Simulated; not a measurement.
# AcBr3 (ReO3 type): the equilibrium volume, part 2 of 2

Aim: the volume at which the pressure of AcBr3 (ReO3 type) vanishes. The cell was built by placing the elements on the sites of a structure type; the runs don't test whether it is the stable form.

DFT PBE, scalar-relativistic, plane waves, PAW. Earlier steps stand in the parts before.

### Step 7. Stepping to 59.530 Å³/atom (PBE, 4×4×4 mesh)

File input.yaml:

```yaml
crystal:
  lattice:
    - [6.1982114124, 0.0, 0.0]
    - [0.0, 6.1982114124, 0.0]
    - [0.0, 0.0, 6.1982114124]
  atoms:
    - { symbol: Ac, position: [0.0, 0.0, 0.0] }
    - { symbol: Br, position: [0.5, 0.0, 0.0] }
    - { symbol: Br, position: [0.0, 0.0, 0.5] }
    - { symbol: Br, position: [0.0, 0.5, 0.0] }
basis:
  ecutwfc: 600
  ecutrho_ratio: 5
kpoints:
  mp_grid: { grid: [4, 4, 4] }
hamiltonian:
  xc: pbe
scf:
  occupations: { method: gaussian, width: 0.05 }
output:
  forces: true
  stress: true
  eigenvalues: true
```

Launch:

```
$ dft run input.yaml --threads 2 --pin off --max-ram 3072MiB --backend cpu --events-out ev --progress --plain --runs-dir out
```

The log of the run:

```text
Warning: RAYON_NUM_THREADS=2 ignored (pool sized by the plan → 2); use --threads N
Engine: dft, aarch64-unknown-linux-gnu
Pseudopotentials: kind: paw
Pseudopotential: Ac, paw, valence charge 21, recommended cutoff 590 eV (normal), Ac.paw
Pseudopotential: Br, paw, valence charge 7, recommended cutoff 420 eV (normal), Br.paw
Functional definition: PBE
  parameter kappa = 0.804
  parameter beta = 0.06672455060314922
  exchange = pbe_x(kappa = kappa, mu = beta*pi^2/3)
  correlation = pbe_c(beta = beta)
Crystal: 4 atoms, lattice volume = 238.122 Å³
Basis set: ecut = 600 eV, 8025 PW (Γ), exchange–correlation on 120×120×120 points (8 copies of the dense FFT grid, shifted against one another)
Bands: 26, of which v1, the nominal top of the filled ones, is band 21 counted from 1 (20 counted from 0)
Symmetry: 48 space group operations
Space group: Pm-3m (ITA 221), of the structure as read, at distance tolerance 6.2e-5 Å
k-points: 10 of 64
Non-local potential: Ac, projectors of the file, l = 0: 3, l = 1: 3, l = 2: 3, l = 3: 3
Non-local potential: Br, projectors of the file, l = 0: 2, l = 1: 2, l = 2: 2
PAW form: soft (Blöchl's): semilocal exchange-correlation on the pseudo side does not see the compensation charge
PAW one-centre angular grid: Ac, 590 points (default); XC on 64 Gauss nodes
PAW one-centre angular grid: Br, 110 points (default); XC on 64 Gauss nodes
Initial density: superposition of atomic densities (chi_scale 0.1, normalization cell, long waves kept (reshape's long-wave potential 0.01 eV rms))
Initial wavefunctions: pseudopotential atomic-orbital guess
Functional: x = pbe(κ = 0.804, μ = 0.2195149727645171), c = pbe(β = 0.06672455060314922)
SCF iter   1: F=—  HF=-24394.339964 eV  |F-HF|=—  |Δ(HF+E_count)|=         —  Δρ=3.62e-2  dr2=8.09e0  ethr=3.10e-3  ⟨swp⟩=13.6  Hψ=1791  notcnv=0
preconditioner: auto → Resta (q_TF=auto, 2.043 Å⁻¹)  ε∞=4.3  [insulator: Δε(μ)=2.199 eV  Ē_g=6.531 eV  σ=0.050 eV  W_gap=1.00  n_scr=32 (ndim 8)  ℏωp=11.8 eV  f_vac=0.306  D(μ)=0.00/eV (n_scr^D=0)  ε∞_Penn≈4.3]
SCF iter   2: F=—  HF=-24392.195434 eV  |F-HF|=—  |Δ(HF+E_count)|=    2.14e0  Δρ=1.06e-2  dr2=5.63e-1  ethr=3.10e-3  ⟨swp⟩=5.6  Hψ=827  notcnv=0  defer=9
SCF iter   3: F=—  HF=-24392.028518 eV  |F-HF|=—  |Δ(HF+E_count)|=   1.67e-1  Δρ=4.85e-3  dr2=1.23e-1  ethr=1.34e-3  ⟨swp⟩=4.8  Hψ=530  notcnv=0  defer=9
SCF iter   4: F=—  HF=-24392.000112 eV  |F-HF|=—  |Δ(HF+E_count)|=   2.84e-2  Δρ=9.55e-4  dr2=5.45e-3  ethr=2.93e-4  ⟨swp⟩=4.7  Hψ=562  notcnv=0  defer=10
SCF iter   5: F=—  HF=-24392.001190 eV  |F-HF|=—  |Δ(HF+E_count)|=   1.08e-3  Δρ=3.16e-4  dr2=5.53e-4  ethr=1.30e-5  ⟨swp⟩=2.0  Hψ=355  notcnv=0  defer=9
SCF iter   6: F=—  HF=-24392.001340 eV  |F-HF|=—  |Δ(HF+E_count)|=   1.50e-4  Δρ=9.34e-5  dr2=6.62e-5  ethr=1.32e-6  ⟨swp⟩=2.2  Hψ=425  notcnv=0  defer=9
SCF iter   7: F=—  HF=-24392.001085 eV  |F-HF|=—  |Δ(HF+E_count)|=   2.56e-4  Δρ=2.85e-5  dr2=4.88e-6  ethr=1.58e-7  ⟨swp⟩=2.0  Hψ=349  notcnv=0  defer=9
SCF iter   8: F=-24392.001071 eV  HF=-24392.001072 eV  |F-HF|=4.28e-7  |Δ(HF+E_count)|=   1.29e-5  Δρ=3.66e-6  dr2=4.43e-8  ethr=2.38e-10  ⟨swp⟩=22.6  Hψ=2284  notcnv=0
SCF 1 converged in 8 iterations: F = -24392.001071 eV  dr2 = 4.43e-8
SCF converged after 8 iterations
Free energy (F): -24392.001071 eV
Harris-Foulkes:  -24392.001072 eV  (|F-HF|=4.28e-7)
Internal energy: -24392.001071 eV  (E = F + TS)
E sigma→0 (E₀):  -24392.001071 eV
Fermi energy:    1.564792 eV
--- Per-component energies (eV) ---
  E_band       = -993.325780
  E_kinetic    = 793.330441
  E_local      = -6355.506908  (includes V_loc(G=0)·N_el)
  E_nonlocal   = 840.858418
  E_hartree    = 2365.493066
  E_xc         = -1410.449271
  E_vxc        = -531.526808  (∫ρ·V_xc dr)
  E_paw        = -18390.577570  (= ΣΔE_a)
  E_vpaw       = -471.466185  (= ΣTr[D̂ρ^β])
  E_aug_tail   = 0.000652  (compensation charges beyond the density's cutoff)
  E_ewald      = -2235.149899
  E_smearing   = -0.000000  (= −TS)
  E_closure    = 0.000000  (closes the sum)
  Σ components = -24392.001071   (vs F -24392.001071, Δ=0.00e0)
--- Forces (eV/Å), atoms counted from 1 ---
  atom   1  Ac    -0.00000000     0.00000000    -0.00000000
  atom   2  Br     0.00000000    -0.00000000     0.00000000
  atom   3  Br     0.00000000     0.00000000     0.00000000
  atom   4  Br     0.00000000     0.00000000     0.00000000
  max |Σ_I F_I| component: 2.28e-30 eV/Å
--- Stress (GPa, compression-positive) ---
       -1.231692      -0.000000       0.000000
       -0.000000      -1.231692       0.000000
        0.000000       0.000000      -1.231692
  P = ⅓ Tr σ = -1.2317 GPa (-12.317 kbar)
--- Band table (eV; the first three rows and the last of 10) ---
  k-point 0: bands = ["-73.6886", "-73.6886", "-73.6886", "-73.6791", "-73.6791", "-34.4013", "-14.1294", "-14.1294", "-14.1294", "-13.2237", "-13.1263", "-13.1263", "-1.4704", "-1.4704", "-1.4704", "-0.9235", "-0.9235", "-0.9235", "-0.8582", "-0.8582", "-0.8582", "3.5963", "3.5963", "3.5963", "4.0588", "4.8342"]
[... 3 lines left out ...]
```

Run time: 5.5 s. Hardware: 2 threads of Arm Neoverse V1, shared host; peak memory 0.92 GiB.

This gives: volume 59.530 Å³/atom, pressure -1.23 GPa, mesh gap 4.06 eV.

### Step 8. Next volume: 56.554 Å³/atom (PBE, 4×4×4 mesh)

Edit input.yaml of step 7 so:

```diff
@@ -2,5 +2,5 @@
   lattice:
-    - [6.1982114124, 0.0, 0.0]
-    - [0.0, 6.1982114124, 0.0]
-    - [0.0, 0.0, 6.1982114124]
+    - [6.0931366827, 0.0, 0.0]
+    - [0.0, 6.0931366827, 0.0]
+    - [0.0, 0.0, 6.0931366827]
   atoms:
```

Launch:

```
$ dft run input.yaml --threads 2 --pin off --max-ram 3072MiB --backend cpu --events-out ev --progress --plain --runs-dir out
```

The log of the run, shortened:

```text
Warning: RAYON_NUM_THREADS=2 ignored (pool sized by the plan → 2); use --threads N
[...]
[... 4 set-up lines as earlier in the session ...]
[...]
Crystal: 4 atoms, lattice volume = 226.216 Å³
Basis set: ecut = 600 eV, 7521 PW (Γ), exchange–correlation on 120×120×120 points (8 copies of the dense FFT grid, shifted against one another)
Bands: 26, of which v1, the nominal top of the filled ones, is band 21 counted from 1 (20 counted from 0)
[... 1 set-up line as earlier in the session ...]
Space group: Pm-3m (ITA 221), of the structure as read, at distance tolerance 6.1e-5 Å
k-points: 10 of 64
[...]
SCF iter   1: F=—  HF=-24394.600189 eV  |F-HF|=—  |Δ(HF+E_count)|=         —  Δρ=3.81e-2  dr2=8.66e0  ethr=3.10e-3  ⟨swp⟩=15.1  Hψ=1952  notcnv=0
[...]
SCF iter   8: F=-24392.057539 eV  HF=-24392.057540 eV  |F-HF|=4.94e-7  |Δ(HF+E_count)|=   1.26e-5  Δρ=3.61e-6  dr2=4.63e-8  ethr=2.38e-10  ⟨swp⟩=16.5  Hψ=2172  notcnv=0
[...]
SCF converged after 8 iterations
Free energy (F): -24392.057539 eV
[...]
E sigma→0 (E₀):  -24392.057539 eV
Fermi energy:    1.908183 eV
[...]
--- Forces (eV/Å), atoms counted from 1 ---
  atom   1  Ac    -0.00000000     0.00000000    -0.00000000
  atom   2  Br    -0.00000000    -0.00000000     0.00000000
  atom   3  Br     0.00000000     0.00000000    -0.00000000
  atom   4  Br    -0.00000000    -0.00000000     0.00000000
[...]
--- Stress (GPa, compression-positive) ---
       -0.239523       0.000000       0.000000
       -0.000000      -0.239523       0.000000
        0.000000       0.000000      -0.239523
  P = ⅓ Tr σ = -0.2395 GPa (-2.395 kbar)
--- Band table (eV; the first three rows and the last of 10) ---
[... band rows left out ...]
[...]
```

Wall time 5.2 s (2 threads of Arm Neoverse V1, shared host); peak memory 0.89 GiB.

Read off: volume 56.554 Å³/atom, pressure -0.24 GPa, gap on the mesh 4.13 eV.

### Step 9. Volume 55.947 Å³/atom (PBE, 4×4×4 mesh)

Edit input.yaml of step 8 so:

```diff
@@ -2,5 +2,5 @@
   lattice:
-    - [6.0931366827, 0.0, 0.0]
-    - [0.0, 6.0931366827, 0.0]
-    - [0.0, 0.0, 6.0931366827]
+    - [6.0712582689, 0.0, 0.0]
+    - [0.0, 6.0712582689, 0.0]
+    - [0.0, 0.0, 6.0712582689]
   atoms:
```

Launch:

```
$ dft run input.yaml --threads 2 --pin off --max-ram 3072MiB --backend cpu --events-out ev --progress --plain --runs-dir out
```

The log of the run, shortened:

```text
Warning: RAYON_NUM_THREADS=2 ignored (pool sized by the plan → 2); use --threads N
[...]
[... 4 set-up lines as earlier in the session ...]
[...]
Crystal: 4 atoms, lattice volume = 223.788 Å³
Basis set: ecut = 600 eV, 7497 PW (Γ), exchange–correlation on 120×120×120 points (8 copies of the dense FFT grid, shifted against one another)
Bands: 26, of which v1, the nominal top of the filled ones, is band 21 counted from 1 (20 counted from 0)
[... 2 set-up lines as earlier in the session ...]
k-points: 10 of 64
[...]
SCF iter   1: F=—  HF=-24394.647014 eV  |F-HF|=—  |Δ(HF+E_count)|=         —  Δρ=3.85e-2  dr2=8.78e0  ethr=3.10e-3  ⟨swp⟩=14.7  Hψ=1950  notcnv=0
[...]
SCF iter   8: F=-24392.059361 eV  HF=-24392.059362 eV  |F-HF|=4.83e-7  |Δ(HF+E_count)|=   1.33e-5  Δρ=3.81e-6  dr2=4.52e-8  ethr=2.38e-10  ⟨swp⟩=17.2  Hψ=2225  notcnv=0
[...]
SCF converged after 8 iterations
Free energy (F): -24392.059361 eV
[...]
E sigma→0 (E₀):  -24392.059361 eV
Fermi energy:    1.982139 eV
[...]
--- Forces (eV/Å), atoms counted from 1 ---
  atom   1  Ac    -0.00000000     0.00000000     0.00000000
  atom   2  Br    -0.00000000    -0.00000000     0.00000000
  atom   3  Br     0.00000000     0.00000000     0.00000000
  atom   4  Br     0.00000000     0.00000000    -0.00000000
[...]
--- Stress (GPa, compression-positive) ---
        0.001317       0.000000       0.000000
        0.000000       0.001317      -0.000000
        0.000000       0.000000       0.001317
  P = ⅓ Tr σ = 0.0013 GPa (0.013 kbar)
--- Band table (eV; the first three rows and the last of 10) ---
[... band rows left out ...]
[...]
```

It took 5.2 s on 2 threads of Arm Neoverse V1, shared host; peak memory 0.88 GiB.

Result: volume 55.947 Å³/atom, pressure 0.00 GPa, gap on the mesh 4.14 eV.

### Step 10. The same volume again

input.yaml is that of step 9.

Launch:

```
$ dft run input.yaml --threads 2 --pin off --max-ram 3072MiB --backend cpu --events-out ev --progress --plain --runs-dir out
```

The log of the run, shortened:

```text
Warning: RAYON_NUM_THREADS=2 ignored (pool sized by the plan → 2); use --threads N
[...]
[... 4 set-up lines as earlier in the session ...]
[...]
Crystal: 4 atoms, lattice volume = 223.788 Å³
Basis set: ecut = 600 eV, 7497 PW (Γ), exchange–correlation on 120×120×120 points (8 copies of the dense FFT grid, shifted against one another)
Bands: 26, of which v1, the nominal top of the filled ones, is band 21 counted from 1 (20 counted from 0)
[... 2 set-up lines as earlier in the session ...]
k-points: 10 of 64
[...]
SCF iter   1: F=—  HF=-24394.647014 eV  |F-HF|=—  |Δ(HF+E_count)|=         —  Δρ=3.85e-2  dr2=8.78e0  ethr=3.10e-3  ⟨swp⟩=14.7  Hψ=1950  notcnv=0
[...]
SCF iter   8: F=-24392.059361 eV  HF=-24392.059362 eV  |F-HF|=4.83e-7  |Δ(HF+E_count)|=   1.33e-5  Δρ=3.81e-6  dr2=4.52e-8  ethr=2.38e-10  ⟨swp⟩=17.2  Hψ=2225  notcnv=0
[...]
SCF converged after 8 iterations
Free energy (F): -24392.059361 eV
[...]
E sigma→0 (E₀):  -24392.059361 eV
Fermi energy:    1.982139 eV
[...]
--- Forces (eV/Å), atoms counted from 1 ---
  atom   1  Ac    -0.00000000     0.00000000     0.00000000
  atom   2  Br    -0.00000000    -0.00000000     0.00000000
  atom   3  Br     0.00000000     0.00000000     0.00000000
  atom   4  Br     0.00000000     0.00000000    -0.00000000
[...]
--- Stress (GPa, compression-positive) ---
        0.001317       0.000000       0.000000
        0.000000       0.001317      -0.000000
        0.000000       0.000000       0.001317
  P = ⅓ Tr σ = 0.0013 GPa (0.013 kbar)
--- Band table (eV; the first three rows and the last of 10) ---
[... band rows left out ...]
[...]
```

Run time: 5.2 s. Hardware: 2 threads of Arm Neoverse V1, shared host; peak memory 0.88 GiB.

In short: volume 55.947 Å³/atom, pressure 0.00 GPa, gap on the mesh 4.14 eV.

### Step 11. Pressure against volume so far

```tsv
step	level	mesh	relaxed	volume (Å³/atom)	pressure (GPa)
2	PBE	4×4×4	nothing	74.798	-3.43
3	PBE	4×4×4	nothing	73.088	-3.33
4	PBE	4×4×4	nothing	69.433	-3.02
5	PBE	4×4×4	nothing	65.962	-2.59
6	PBE	4×4×4	nothing	62.664	-2.00
7	PBE	4×4×4	nothing	59.530	-1.23
8	PBE	4×4×4	nothing	56.554	-0.24
9	PBE	4×4×4	nothing	55.947	0.00
10	PBE	4×4×4	nothing	55.947	0.00
```

How the cell compares, before and after:

| cell as typed | before | after | change |
| --- | --- | --- | --- |
| a (Å) | 6.688 | 6.071 | -9.2 % |
| b (Å) | 6.688 | 6.071 | -9.2 % |
| c (Å) | 6.688 | 6.071 | -9.2 % |
| volume (Å³/atom) | 74.798 | 55.947 | -25.2 % |
| shortest distance (Å) | 3.344 | 3.036 | -9.2 % |
| space group | Pm-3m | Pm-3m | same |

### Step 12. Results

The summary covers parts 1 to 2. Changes of volume or cell count from the first structure of part 1.

| quantity | value |
| --- | --- |
| volume | 55.947 Å³/atom |
| pressure | 0.00 GPa |
| conventional cell | a = 6.071 Å, b = 6.071 Å, c = 6.071 Å, α = 90.00°, β = 90.00°, γ = 90.00° |
| gap on the mesh | 4.14 eV |

**Reading.** Over the 9 runs shown the cell moved from 74.80 to 55.95 Å³/atom, a change of -25.2 %, where the pressure is zero within 0.01 GPa. Spin–orbit coupling is left out, though the cell holds Ac; in elements this heavy it can shift levels and gaps by tenths of an eV.

These are semilocal Kohn-Sham gaps, which aren't the measured quantity. Such gaps usually fall short of the measured ones.
